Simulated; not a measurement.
# Ba2NCl: one candidate structure

Where does Ba2NCl go from the start given, ZnCu2Ni type (P4/mmm, No. 123)?

Method: DFT PBE, scalar-relativistic, plane waves, PAW.

1 further run of the same task is left out (set aside as unsound or not needed).

### 1 The structure to begin with

Symmetry: P4/mmm, No. 123, tetragonal system. The conventional cell has a = 4.816 Å, b = 4.816 Å, c = 4.816 Å, α = 90.00°, β = 90.00°, γ = 90.00°. Ba (site symmetry mmm) is surrounded by 4 Ba at 3.41 Å and 4 N at 3.41 Å and 4 Cl at 3.41 Å. N (site symmetry 4/mmm) is surrounded by 8 Ba at 3.41 Å and 4 Cl at 3.41 Å. Around Cl (site symmetry 4/mmm) lie 8 Ba at 3.41 Å and 4 N at 3.41 Å.

Coordinates:

```xyz
4
Lattice="4.8157 0.0000 0.0000 0.0000 4.8157 0.0000 0.0000 0.0000 4.8157" Properties=species:S:1:pos:R:3 pbc="T T T"
Ba    0.0000    2.4078    2.4078
Ba    2.4078    0.0000    2.4078
N     2.4078    2.4078    0.0000
Cl    0.0000    0.0000    0.0000
```

### 2 Probe: one point at the start

Input file input.yaml:

```yaml
crystal:
  lattice:
    - [4.8156520137, 0.0, 0.0]
    - [0.0, 4.8156520137, 0.0]
    - [0.0, 0.0, 4.8156520137]
  atoms:
    - { symbol: Ba, position: [0.0, 0.5, 0.5] }
    - { symbol: Ba, position: [0.5, 0.0, 0.5] }
    - { symbol: "N", position: [0.5, 0.5, 0.0] }
    - { symbol: Cl, position: [0.0, 0.0, 0.0] }
basis:
  ecutwfc: 420
kpoints:
  mp_grid: { grid: [4, 4, 4] }
hamiltonian:
  xc: pbe
scf:
  occupations: { method: gaussian, width: 0.1 }
  lower_state_search: "off"
output:
  forces: true
  stress: true
  eigenvalues: true
```

On the command line:

```
dft run input.yaml --threads 1 --pin off --max-ram 2560MiB --backend cpu --events-out ev --progress --plain --runs-dir out
```

Standard output (excerpt; [...] marks lines left out):

```text
Warning: RAYON_NUM_THREADS=1 ignored (pool sized by the plan → 1); use --threads N
[...]
Pseudopotentials: kind: paw
Pseudopotential: Ba, paw, valence charge 10, recommended cutoff 420 eV (normal), Ba.paw
Pseudopotential: N, paw, valence charge 5, recommended cutoff 420 eV (normal), N.paw
Pseudopotential: Cl, paw, valence charge 7, recommended cutoff 420 eV (normal), Cl.paw
Functional definition: PBE
[...]
Crystal: 4 atoms, lattice volume = 111.677 Å³
Basis set: ecut = 420 eV, 2109 PW (Γ), exchange–correlation on 72×72×72 points (8 copies of the dense FFT grid, shifted against one another)
Bands: 20, of which v1, the nominal top of the filled ones, is band 16 counted from 1 (15 counted from 0)
Symmetry: 16 space group operations
Space group: P4/mmm (ITA 123), of the structure as read, at distance tolerance 4.8e-5 Å
k-points: 18 of 64
[...]
SCF iter   1: F=—  HF=-13363.061248 eV  |F-HF|=—  |Δ(HF+E_count)|=         —  Δρ=9.76e-3  dr2=2.01e-1  ethr=1.77e-3  ⟨swp⟩=10.2  Hψ=2266  notcnv=0
[...]
SCF iter   8: F=-13363.044928 eV  HF=-13363.044928 eV  |F-HF|=5.34e-9  |Δ(HF+E_count)|=   9.49e-9  Δρ=1.91e-6  dr2=9.91e-9  ethr=3.13e-10  ⟨swp⟩=5.2  Hψ=1543  notcnv=0
[...]
SCF converged after 8 iterations
Free energy (F): -13363.044928 eV
[...]
E sigma→0 (E₀):  -13363.028126 eV
Entropy (-TS):   -0.033602 eV (-8.401 meV/atom)
Fermi energy:    8.519958 eV
[...]
--- Forces (eV/Å), atoms counted from 1 ---
  atom   1  Ba     0.00000000    -0.00000000     0.00000000
  atom   2  Ba     0.00000000     0.00000000     0.00000000
  atom   3  N      0.00000000     0.00000000     0.00000000
  atom   4  Cl    -0.00000000    -0.00000000     0.00000000
[...]
--- Stress (GPa, compression-positive) ---
        5.236189       0.000000       0.000000
        0.000000       5.236189       0.000000
        0.000000       0.000000     -22.057132
  P = ⅓ Tr σ = -3.8616 GPa (-38.616 kbar)
--- Band table (eV; the first three rows and the last of 18) ---
  k-point 0: bands = ["-20.5372", "-19.9711", "-7.7093", "-6.4762", "-6.4762", "-5.4910", "-4.8549", "-4.6690", "-4.6690", "-2.5745", "3.7984", "4.2711", "4.2711", "7.0740", "8.1191", "8.1815", "8.2536", "8.7338", "8.7338", "10.0806"]
[...]
```

Run time: 3.5 s. Hardware: 1 thread of Arm Neoverse V1, shared host; peak memory 0.36 GiB.

From the probe: pressure -3.9 GPa, largest force 0.00 eV/Å, gap on this mesh none (metal). The gap decides the next run's mesh: 10×10×10 points.

### 3 Full relaxation

Input file input.yaml:

```yaml
crystal:
  lattice:
    - [4.8156520137, 0.0, 0.0]
    - [0.0, 4.8156520137, 0.0]
    - [0.0, 0.0, 4.8156520137]
  atoms:
    - { symbol: Ba, position: [0.0, 0.5, 0.5] }
    - { symbol: Ba, position: [0.5, 0.0, 0.5] }
    - { symbol: "N", position: [0.5, 0.5, 0.0], spin: 0.88 }
    - { symbol: Cl, position: [0.0, 0.0, 0.0] }
basis:
  ecutwfc: 420
kpoints:
  mp_grid: { grid: [10, 10, 10] }
hamiltonian:
  xc: pbe
scf:
  occupations: { method: gaussian, width: 0.1 }
output:
  forces: true
  stress: true
  eigenvalues: true
  populations: true
magnetization:
  spin_polarized: true
relax:
  adjacent_minimum: "off"
  f_tol: 0.01
  max_steps: 80
  cell: { stress_tol: 0.05 }
```

On the command line:

```
dft run input.yaml --threads 1 --pin off --max-ram 2560MiB --backend cpu --events-out ev --progress --plain --runs-dir out
```

Standard output:

```text
Warning: RAYON_NUM_THREADS=1 ignored (pool sized by the plan → 1); use --threads N
Engine: dft, aarch64-unknown-linux-gnu
[... 5 set-up lines as earlier in the session ...]
  parameter kappa = 0.804
  parameter beta = 0.06672455060314922
  exchange = pbe_x(kappa = kappa, mu = beta*pi^2/3)
  correlation = pbe_c(beta = beta)
Crystal: 4 atoms, lattice volume = 111.677 Å³
Basis set: ecut = 420 eV, 2109 PW (Γ), exchange–correlation on 72×72×72 points (8 copies of the dense FFT grid, shifted against one another)
Bands: 21, of which v1, the nominal top of the filled ones, is band 16 counted from 1 (15 counted from 0)
[... 2 set-up lines as earlier in the session ...]
Magnetic group: BNS 123.339 (UNI 999), of the structure as read, at distance tolerance 4.8e-5 Å
k-points: 126 of 1000
Non-local potential: Ba, projectors of the file, l = 0: 3, l = 1: 2, l = 2: 2, l = 3: 2
Non-local potential: N, projectors of the file, l = 0: 2, l = 1: 2, l = 2: 1
Non-local potential: Cl, projectors of the file, l = 0: 2, l = 1: 2, l = 2: 2
PAW form: soft (Blöchl's): semilocal exchange-correlation on the pseudo side does not see the compensation charge
PAW one-centre angular grid: Ba, 194 points (default); XC on 64 Gauss nodes
PAW one-centre angular grid: N, 110 points (default); XC on 64 Gauss nodes
PAW one-centre angular grid: Cl, 110 points (default); XC on 64 Gauss nodes
Initial density: superposition of atomic densities (chi_scale 0.1, normalization cell, long waves kept (reshape's long-wave potential 0.00 eV rms))
Starting moments: Σ|m| = 0.88 μB on 1 of 4 sites
Initial wavefunctions: pseudopotential atomic-orbital guess
Functional: x = pbe(κ = 0.804, μ = 0.2195149727645171), c = pbe(β = 0.06672455060314922)
SCF iter   1: F=—  HF=-13368.535988 eV  |F-HF|=—  |Δ(HF+E_count)|=         —  Δρ=6.30e-2 (↑6.30e-2 ↓5.83e-2)  dr2=4.21e1  dr2_m=2.55e-2  M=0.788 μB ∫|m|=0.898 μB  β_m=0.30  ethr=3.10e-3  ⟨swp⟩=11.5  Hψ=37102  notcnv=0
preconditioner: auto → Kerker (q_TF=auto, 2.215 Å⁻¹)  [metal: Δε(μ)=0.004 eV  Ē_g=10.400 eV  σ=0.100 eV  W_gap=0.02  n_scr=18 (ndim 8)  ℏωp=18.6 eV  f_vac=0.000  D(μ)=4.28/eV (n_scr^D=32)]
spin=Collinear: Kerker preconditioning applied to the charge; magnetization (m = ρ↑ − ρ↓) channel mixes plain (no charge-response kernel on spin).
SCF iter   2: F=—  HF=-13364.724824 eV  |F-HF|=—  |Δ(HF+E_count)|=    3.81e0  Δρ=3.22e-2 (↑2.42e-2 ↓3.22e-2)  dr2=7.78e0  dr2_m=3.31e-2  M=0.488 μB ∫|m|=0.757 μB  β_m=0.30  ethr=3.10e-3  ⟨swp⟩=3.9  Hψ=13596  notcnv=0  defer=83
SCF iter   3: F=—  HF=-13363.846641 eV  |F-HF|=—  |Δ(HF+E_count)|=   8.78e-1  Δρ=1.59e-2 (↑1.26e-2 ↓1.59e-2)  dr2=2.65e0  dr2_m=5.15e-2  M=0.948 μB ∫|m|=1.150 μB  β_m=1.00  ethr=3.10e-3  ⟨swp⟩=3.2  Hψ=9887  notcnv=0  defer=85
SCF iter   4: F=—  HF=-13363.319022 eV  |F-HF|=—  |Δ(HF+E_count)|=   5.28e-1  Δρ=7.85e-3 (↑6.78e-3 ↓7.85e-3)  dr2=7.13e-1  dr2_m=2.44e-3  M=0.878 μB ∫|m|=1.207 μB  β_m=1.00  ethr=3.10e-3  ⟨swp⟩=3.2  Hψ=10433  notcnv=0  defer=83
SCF iter   5: F=—  HF=-13363.339777 eV  |F-HF|=—  |Δ(HF+E_count)|=   2.08e-2  Δρ=2.11e-2 (↑8.65e-3 ↓2.11e-2)  dr2=1.79e0  dr2_m=7.62e-2  M=0.363 μB ∫|m|=0.822 μB  β_m=0.30  ethr=2.23e-3  ⟨swp⟩=3.8  Hψ=13163  notcnv=0  defer=89
SCF iter   6: F=—  HF=-13363.167164 eV  |F-HF|=—  |Δ(HF+E_count)|=   1.73e-1  Δρ=5.50e-3 (↑3.87e-3 ↓5.50e-3)  dr2=1.82e-1  dr2_m=7.44e-3  M=0.558 μB ∫|m|=0.966 μB  β_m=1.00  ethr=2.23e-3  ⟨swp⟩=2.5  Hψ=10365  notcnv=0  defer=153
SCF iter   7: F=—  HF=-13363.129130 eV  |F-HF|=—  |Δ(HF+E_count)|=   3.80e-2  Δρ=1.79e-3 (↑1.79e-3 ↓1.44e-3)  dr2=2.37e-2  dr2_m=1.40e-4  M=0.585 μB ∫|m|=0.976 μB  β_m=1.00  ethr=5.68e-4  ⟨swp⟩=3.2  Hψ=8633  notcnv=0  defer=157
SCF iter   8: F=—  HF=-13363.131159 eV  |F-HF|=—  |Δ(HF+E_count)|=   2.03e-3  Δρ=2.40e-3 (↑7.34e-4 ↓2.40e-3)  dr2=1.34e-2  dr2_m=1.75e-3  M=0.655 μB ∫|m|=1.031 μB  β_m=1.00  ethr=7.42e-5  ⟨swp⟩=2.3  Hψ=9369  notcnv=0  defer=111
SCF iter   9: F=—  HF=-13363.130984 eV  |F-HF|=—  |Δ(HF+E_count)|=   1.75e-4  Δρ=1.19e-3 (↑4.49e-4 ↓1.19e-3)  dr2=6.61e-3  dr2_m=2.18e-4  M=0.663 μB ∫|m|=1.051 μB  β_m=1.00  ethr=4.19e-5  ⟨swp⟩=1.6  Hψ=5643  notcnv=0  defer=112
SCF iter  10: F=—  HF=-13363.130629 eV  |F-HF|=—  |Δ(HF+E_count)|=   3.55e-4  Δρ=6.98e-4 (↑3.28e-4 ↓6.98e-4)  dr2=1.20e-3  dr2_m=1.16e-4  M=0.631 μB ∫|m|=1.040 μB  β_m=0.30  ethr=2.06e-5  ⟨swp⟩=1.7  Hψ=5596  notcnv=0  defer=112
Mixer restart at iter 10: flushing history
spin-set hold released at iteration 10 (site moments contracting): the magnetisation degrees of freedom join the quasi-Newton model from the next iteration; the mixer history was flushed
SCF iter  11: F=—  HF=-13363.130704 eV  |F-HF|=—  |Δ(HF+E_count)|=   7.56e-5  Δρ=2.52e-4 (↑2.52e-4 ↓2.15e-4)  dr2=1.96e-4  dr2_m=1.71e-5  M=0.638 μB ∫|m|=1.045 μB  β_m=0.34  ethr=3.73e-6  ⟨swp⟩=1.9  Hψ=5960  notcnv=0  defer=112
SCF iter  12: F=—  HF=-13363.130784 eV  |F-HF|=—  |Δ(HF+E_count)|=   7.93e-5  Δρ=2.44e-4 (↑1.51e-4 ↓2.44e-4)  dr2=1.04e-4  dr2_m=2.23e-5  M=0.633 μB ∫|m|=1.043 μB  β_m=0.55  ethr=6.14e-7  ⟨swp⟩=1.5  Hψ=5444  notcnv=0  defer=112
SCF iter  13: F=—  HF=-13363.130883 eV  |F-HF|=—  |Δ(HF+E_count)|=   9.95e-5  Δρ=6.76e-5 (↑4.57e-5 ↓6.76e-5)  dr2=1.40e-5  dr2_m=1.65e-6  M=0.629 μB ∫|m|=1.045 μB  β_m=0.78  ethr=3.24e-7  ⟨swp⟩=2.0  Hψ=8530  notcnv=0  defer=112
SCF iter  14: F=—  HF=-13363.130899 eV  |F-HF|=—  |Δ(HF+E_count)|=   1.56e-5  Δρ=1.57e-5 (↑1.57e-5 ↓1.17e-5)  dr2=9.26e-7  dr2_m=9.39e-8  M=0.627 μB ∫|m|=1.047 μB  β_m=0.89  ethr=4.39e-8  ⟨swp⟩=2.0  Hψ=7888  notcnv=0  defer=111
SCF iter  15: F=—  HF=-13363.130900 eV  |F-HF|=—  |Δ(HF+E_count)|=   1.49e-6  Δρ=1.02e-5 (↑3.82e-6 ↓1.02e-5)  dr2=2.33e-7  dr2_m=3.95e-8  M=0.626 μB ∫|m|=1.048 μB  β_m=0.94  ethr=2.90e-9  ⟨swp⟩=2.0  Hψ=8600  notcnv=0  defer=111
SCF iter  16: F=—  HF=-13363.130900 eV  |F-HF|=—  |Δ(HF+E_count)|=   2.22e-7  Δρ=5.46e-6 (↑2.08e-6 ↓5.46e-6)  dr2=6.53e-8  dr2_m=1.09e-8  M=0.625 μB ∫|m|=1.049 μB  β_m=0.97  ethr=3.13e-10  ⟨swp⟩=8.8  Hψ=29414  notcnv=0
SCF iter  17: F=—  HF=-13363.130901 eV  |F-HF|=—  |Δ(HF+E_count)|=   8.67e-8  Δρ=1.46e-6 (↑1.46e-6 ↓1.24e-6)  dr2=5.82e-9  dr2_m=1.23e-9  M=0.625 μB ∫|m|=1.049 μB  β_m=0.99  ethr=2.04e-10  ⟨swp⟩=4.7  Hψ=20842  notcnv=0
SCF iter  18: F=-13363.130901 eV  HF=-13363.130901 eV  |F-HF|=6.20e-10  |Δ(HF+E_count)|=   1.48e-8  Δρ=4.98e-7 (↑4.98e-7 ↓3.99e-7)  dr2=1.81e-10  dr2_m=1.80e-10  M=0.625 μB ∫|m|=1.049 μB  ethr=1.82e-11  ⟨swp⟩=3.7  Hψ=16451  notcnv=0
SCF 1 converged in 18 iterations: F = -13363.130901 eV  dr2 = 1.81e-10
relax step   1: F+E_penalty+E_count = -13363.13090053 eV  Δ(F+E_penalty+E_count) = +0.000e0 eV  max|allowed force component| = 1.553e-29 eV/Å  Δτ_max = 0.0000 Å  P = -3.453 GPa  Ω = 111.677 Å³  (18 SCF iters, dr2 threshold 1.00e-7 eV, accepted)
[... from here on, the SCF cycles and remarks between the steps are left out ...]
relax step   2: F+E_penalty+E_count = -13363.89939235 eV  Δ(F+E_penalty+E_count) = -7.685e-1 eV  max|allowed force component| = 3.106e-30 eV/Å  Δτ_max = 0.0000 Å  P = -3.628 GPa  Ω = 108.932 Å³  energy of the carried Pulay correction = +1.294e-3 eV  (10 SCF iters, dr2 threshold 4.00e-7 eV, accepted)
relax step   3: F+E_penalty+E_count = -13364.58982969 eV  Δ(F+E_penalty+E_count) = -6.904e-1 eV  max|allowed force component| = 7.346e-30 eV/Å  Δτ_max = 0.0000 Å  P = -3.235 GPa  Ω = 105.191 Å³  energy of the carried Pulay correction = +3.146e-3 eV  (11 SCF iters, dr2 threshold 4.00e-7 eV, accepted)
relax step   4: F+E_penalty+E_count = -13365.15832769 eV  Δ(F+E_penalty+E_count) = -5.685e-1 eV  max|allowed force component| = 4.142e-30 eV/Å  Δτ_max = 0.0000 Å  P = -2.181 GPa  Ω = 101.127 Å³  energy of the carried Pulay correction = +5.243e-3 eV  (16 SCF iters, dr2 threshold 4.00e-7 eV, accepted)
relax step   5: F+E_penalty+E_count = -13365.53579835 eV  Δ(F+E_penalty+E_count) = -3.775e-1 eV  max|allowed force component| = 7.297e-30 eV/Å  Δτ_max = 0.0000 Å  P = -0.567 GPa  Ω = 97.186 Å³  energy of the carried Pulay correction = +7.355e-3 eV  (12 SCF iters, dr2 threshold 4.00e-7 eV, accepted)
relax step   6: F+E_penalty+E_count = -13365.66464585 eV  Δ(F+E_penalty+E_count) = -1.288e-1 eV  max|allowed force component| = 4.659e-29 eV/Å  Δτ_max = 0.0000 Å  P = +0.646 GPa  Ω = 94.901 Å³  energy of the carried Pulay correction = +8.584e-3 eV  (13 SCF iters, dr2 threshold 4.00e-7 eV, accepted)
relax step   7: F+E_penalty+E_count = -13365.66694889 eV  Δ(F+E_penalty+E_count) = -2.303e-3 eV  max|allowed force component| = 2.564e-30 eV/Å  Δτ_max = 0.0000 Å  P = -0.159 GPa  Ω = 96.472 Å³  energy of the carried Pulay correction = +7.691e-3 eV  (11 SCF iters, dr2 threshold 4.00e-7 eV, accepted)
relax step   8: F+E_penalty+E_count = -13365.66729238 eV  Δ(F+E_penalty+E_count) = -3.435e-4 eV  max|allowed force component| = 3.747e-30 eV/Å  Δτ_max = 0.0000 Å  P = -0.002 GPa  Ω = 96.152 Å³  energy of the carried Pulay correction = +7.873e-3 eV  (10 SCF iters, dr2 threshold 6.70e-8 eV, accepted)
relax step   9: F+E_penalty+E_count = -13365.67168570 eV  Δ(F+E_penalty+E_count) = -4.393e-3 eV  max|allowed force component| = 7.100e-30 eV/Å  Δτ_max = 0.0000 Å  P = +0.050 GPa  Ω = 96.152 Å³  stress off target by 1.16e-1 GPa  SCF on the basis re-selected at this cell (its energy is not comparable with the rows above)  (7 SCF iters)
relax step  10: F+E_penalty+E_count = -13365.67171309 eV  Δ(F+E_penalty+E_count) = -2.738e-5 eV  max|allowed force component| = 3.648e-30 eV/Å  Δτ_max = 0.0000 Å  P = +0.002 GPa  Ω = 96.255 Å³  energy of the carried Pulay correction = -5.985e-5 eV  (10 SCF iters, dr2 threshold 3.34e-8 eV, accepted)
relax step  11: F+E_penalty+E_count = -13365.67176778 eV  Δ(F+E_penalty+E_count) = -5.469e-5 eV  max|allowed force component| = 1.972e-30 eV/Å  Δτ_max = 0.0000 Å  P = +0.003 GPa  Ω = 96.255 Å³  stress off target by 3.71e-3 GPa  SCF on the basis re-selected at this cell (its energy is not comparable with the rows above)  (5 SCF iters)
basis re-selected at this cell: Δ(F+E_penalty+E_count) = -5.469e-5 eV, ΔP = +0.001 GPa vs the last step (what re-selecting the basis moved, of the pressure what is left beyond the Pulay correction that the steps carried, after the strain that the cell walked since its last selection, with what the two solves' SCF thresholds leave and, on support functions, any second-order correction that the steps lacked; it is no measure of the basis error at this ecutwfc). This SCF's stress stands 3.71e-3 GPa from its target on what of the cell is left free (relax.cell.stress_tol is 5.00e-2 GPa) and its largest allowed force component is 1.97e-30 eV/Å (relax.f_tol is 1.00e-2 eV/Å): within both
SCF converged after 5 iterations
Magnetization: 0.0000 μB (16.0000 up, 16.0000 down)
Absolute magnetization: 0.0001 μB (∫|ρ↑−ρ↓|, with the PAW one-centre terms)
Spin contamination: 0.0000 ħ² per cell (⟨S²⟩ above its minimum at these occupations)
Per-site moments (μB) at R_I (Å): [(-2.5938020546460944e-6, 1.299484246898474), (-2.593802054550715e-6, 1.299484246898474), (5.766969848620765e-5, 1.299484246898474), (-7.889955856769827e-7, 1.299484246898474)]
Free energy (F): -13365.671768 eV
Harris-Foulkes:  -13365.671768 eV  (|F-HF|=2.36e-11)
Internal energy: -13365.666209 eV  (E = F + TS)
E sigma→0 (E₀):  -13365.668988 eV
Entropy (-TS):   -0.005559 eV (-1.390 meV/atom)
Fermi energy:    10.716486 eV
--- Per-component energies (eV) ---
  E_band       = -38.232821
  E_kinetic    = 626.265059
  E_local      = -752.643227  (includes V_loc(G=0)·N_el)
  E_nonlocal   = 188.417906
  E_hartree    = 229.021598
  E_xc         = -505.219058
  E_vxc        = -472.266346  (∫ρ·V_xc dr)
  E_paw        = -11237.093693  (= ΣΔE_a)
  E_vpaw       = -86.049542  (= ΣTr[D̂ρ^β])
  E_aug_tail   = 0.000170  (compensation charges beyond the density's cutoff)
  E_ewald      = -1914.414963
  E_smearing   = -0.005559  (= −TS)
  E_closure    = 0.000000  (closes the sum)
  Σ components = -13365.671768   (vs F -13365.671768, Δ=0.00e0)
--- Forces (eV/Å), atoms counted from 1 ---
  atom   1  Ba     0.00000000    -0.00000000     0.00000000
  atom   2  Ba     0.00000000     0.00000000     0.00000000
  atom   3  N      0.00000000    -0.00000000     0.00000000
  atom   4  Cl    -0.00000000     0.00000000     0.00000000
  max |Σ_I F_I| component: 4.73e-30 eV/Å
--- Stress (GPa, compression-positive) ---
        0.003711       0.000000       0.000000
        0.000000       0.003711       0.000000
        0.000000       0.000000       0.000715
  P = ⅓ Tr σ = 0.0027 GPa (0.027 kbar)
--- Band table (eV; the first three rows and the last of 252) ---
  k-point 0 ↑: bands = ["-17.9886", "-17.6533", "-7.4020", "-3.9339", "-3.9339", "-2.6076", "-2.4718", "-2.4718", "-2.2243", "-0.6210", "4.9683", "4.9683", "5.0419", "10.0302", "10.3839", "10.5293", "10.5293", "11.0569", "11.5922", "11.9054", "13.0111"]
  k-point 1 ↑: bands = ["-17.9742", "-17.6414", "-7.4099", "-3.9048", "-3.9048", "-2.7302", "-2.4561", "-2.4561", "-2.3506", "-0.5441", "4.7730", "4.8572", "4.8572", "10.3650", "10.3839", "10.3839", "10.4552", "10.6026", "11.9740", "12.3290", "13.4899"]
  k-point 2 ↑: bands = ["-17.9361", "-17.6100", "-7.4358", "-3.8263", "-3.8263", "-3.0013", "-2.6648", "-2.4146", "-2.4146", "-0.3728", "4.1681", "4.5710", "4.5710", "9.7708", "10.0585", "10.0585", "10.6590", "11.3688", "13.0392", "13.3085", "14.1608"]
  k-point 125 ↓: bands = ["-17.6749", "-17.6749", "-7.3105", "-4.3017", "-3.7435", "-3.7435", "-3.4520", "-2.4874", "-1.9556", "-0.5173", "4.4366", "4.9068", "4.9068", "10.2078", "10.5243", "10.5243", "11.2420", "11.2420", "11.9961", "12.2037", "13.1721"]
--- Relaxed structure (9 steps of the walk, 9 accepted, 2 SCFs on fresh bases) ---
  F+E_penalty+E_count = -13365.67176778 eV   max|allowed force component| = 1.972e-30 eV/Å   (the final SCF, on the basis selected at the relaxed cell)
  cell:  # Å, volume = 96.2553 Å³
    - [5.120724296606051, -5.7777898331617076e-34, 0.0]
    - [-5.7777898331617076e-34, 5.120724296606051, 0.0]
    - [0.0, 0.0, 3.6708114839984023]
  atoms:
    - { symbol: Ba, position: [1.5455108593930394e-35, 0.5, 0.4999999999999999] }
    - { symbol: Ba, position: [0.5, 2.453191840306343e-37, 0.4999999999999999] }
    - { symbol: N, position: [0.5, 0.5, 0.0] }
    - { symbol: Cl, position: [-1.1095505980211743e-35, 1.0825776927123327e-36, 0.0] }
--- Löwdin populations: 4 sites ---
  site symbol       q [e]    m [muB]
     0     Ba      8.3362    -0.0000
     1     Ba      8.3362    -0.0000
     2      N      6.5427     0.0001
     3     Cl      7.6626    -0.0000
  spilling = 0.035070 (of n_electrons = 32.000000)
```

Wall time 14 min (1 thread of Arm Neoverse V1, shared host); peak memory 0.74 GiB.

The steps of the relaxation:

| step | E - E(step 1) (eV/cell) | largest force component (eV/Å) | pressure (GPa) | volume (Å³) |
| --- | --- | --- | --- | --- |
| 1 | 0.0000 | 0.0000 | -3.45 | 111.68 |
| 2 | -0.7685 | 0.0000 | -3.63 | 108.93 |
| 3 | -1.4589 | 0.0000 | -3.24 | 105.19 |
| 4 | -2.0274 | 0.0000 | -2.18 | 101.13 |
| 5 | -2.4049 | 0.0000 | -0.57 | 97.19 |
| 6 | -2.5337 | 0.0000 | 0.65 | 94.90 |
| 7 | -2.5360 | 0.0000 | -0.16 | 96.47 |
| 8 | -2.5364 | 0.0000 | 0.00 | 96.15 |
| 9 | -2.5408 | 0.0000 | 0.05 | 96.15 |
| 10 | -2.5408 | 0.0000 | 0.00 | 96.26 |
| 11 | -2.5409 | 0.0000 | 0.00 | 96.26 |

Step 1 is the start. Steps 9, 11 each repeat the geometry before them on a plane-wave basis chosen anew, so the energy can jump there without any move.

|  | before | after | change |
| --- | --- | --- | --- |
| a (Å) | 4.816 | 5.121 | +6.3 % |
| b (Å) | 4.816 | 5.121 | +6.3 % |
| c (Å) | 4.816 | 3.671 | -23.8 % |
| volume (Å³/atom) | 27.92 | 24.06 | -13.8 % |
| shortest distance (Å) | 3.405 | 3.150 | -7.5 % |
| space group (0.01 Å) | P4/mmm | P4/mmm | same |

The run keeps the 16 symmetry operations of the start, so it could not have lowered the symmetry.

Per atom:

| atom | Löwdin electrons |
| --- | --- |
| Ba1 | 8.34 |
| Ba2 | 8.34 |
| N3 | 6.54 |
| Cl4 | 7.66 |

The Löwdin counts miss 1.12 of the 32 electrons, which the atomic orbitals do not span, so they are no charges.

(Continued in part 2 of 2.)
